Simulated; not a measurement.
# SiI3: the cost of one run

Computed with an electronic-structure code (DFT PBE, scalar-relativistic, plane waves, PAW, unless a step's input says otherwise).

## Step 1: The structure to begin with

It takes space group Pm-3m (No. 221, cubic). Conventional cell: a = 5.450 Å, b = 5.450 Å, c = 5.450 Å, α = 90.00°, β = 90.00°, γ = 90.00°. Si (site symmetry m-3m) has 12 I at 3.85 Å as nearest neighbours. Around I (site symmetry 4/mmm) lie 4 Si at 3.85 Å and 8 I at 3.85 Å.

Structure file:

```cif
data_structure
_symmetry_space_group_name_H-M 'P 1'
_symmetry_Int_Tables_number 1
_cell_length_a 5.4504
_cell_length_b 5.4504
_cell_length_c 5.4504
_cell_angle_alpha 90.000
_cell_angle_beta 90.000
_cell_angle_gamma 90.000
_cell_volume 161.91
loop_
_atom_site_label
_atom_site_type_symbol
_atom_site_fract_x
_atom_site_fract_y
_atom_site_fract_z
_atom_site_occupancy
Si1 Si 0.00000 0.00000 0.00000 1
I1 I 0.00000 0.50000 0.50000 1
I2 I 0.50000 0.00000 0.50000 1
I3 I 0.50000 0.50000 0.00000 1
```

(A quick probe on a coarse mesh, which set the mesh and smearing, is not shown.)

## Step 3: Full relaxation

input.yaml reads:

```yaml
crystal:
  lattice:
    - [5.4503940464, 0.0, 0.0]
    - [0.0, 5.4503940464, 0.0]
    - [0.0, 0.0, 5.4503940464]
  atoms:
    - { symbol: Si, position: [0.0, 0.0, 0.0] }
    - { symbol: I, position: [0.0, 0.5, 0.5] }
    - { symbol: I, position: [0.5, 0.0, 0.5] }
    - { symbol: I, position: [0.5, 0.5, 0.0] }
basis:
  ecutwfc: 420
kpoints:
  mp_grid: { grid: [8, 8, 8] }
hamiltonian:
  xc: pbe
scf:
  occupations: { method: gaussian, width: 0.1 }
output:
  forces: true
  stress: true
  eigenvalues: true
relax:
  adjacent_minimum: "off"
  f_tol: 0.01
  max_steps: 80
  cell: { stress_tol: 0.05 }
```

Launch:

```sh
> dft run input.yaml --threads 1 --pin off --max-ram 2560MiB --backend cpu --events-out ev --progress --plain --runs-dir out
```

**Question.** How long does this run take on 1 thread of Intel Xeon Platinum 8375C at 2.90GHz (Ice Lake), shared host, and how much memory does it need?

About 57 s, with a peak of 0.51 GiB.
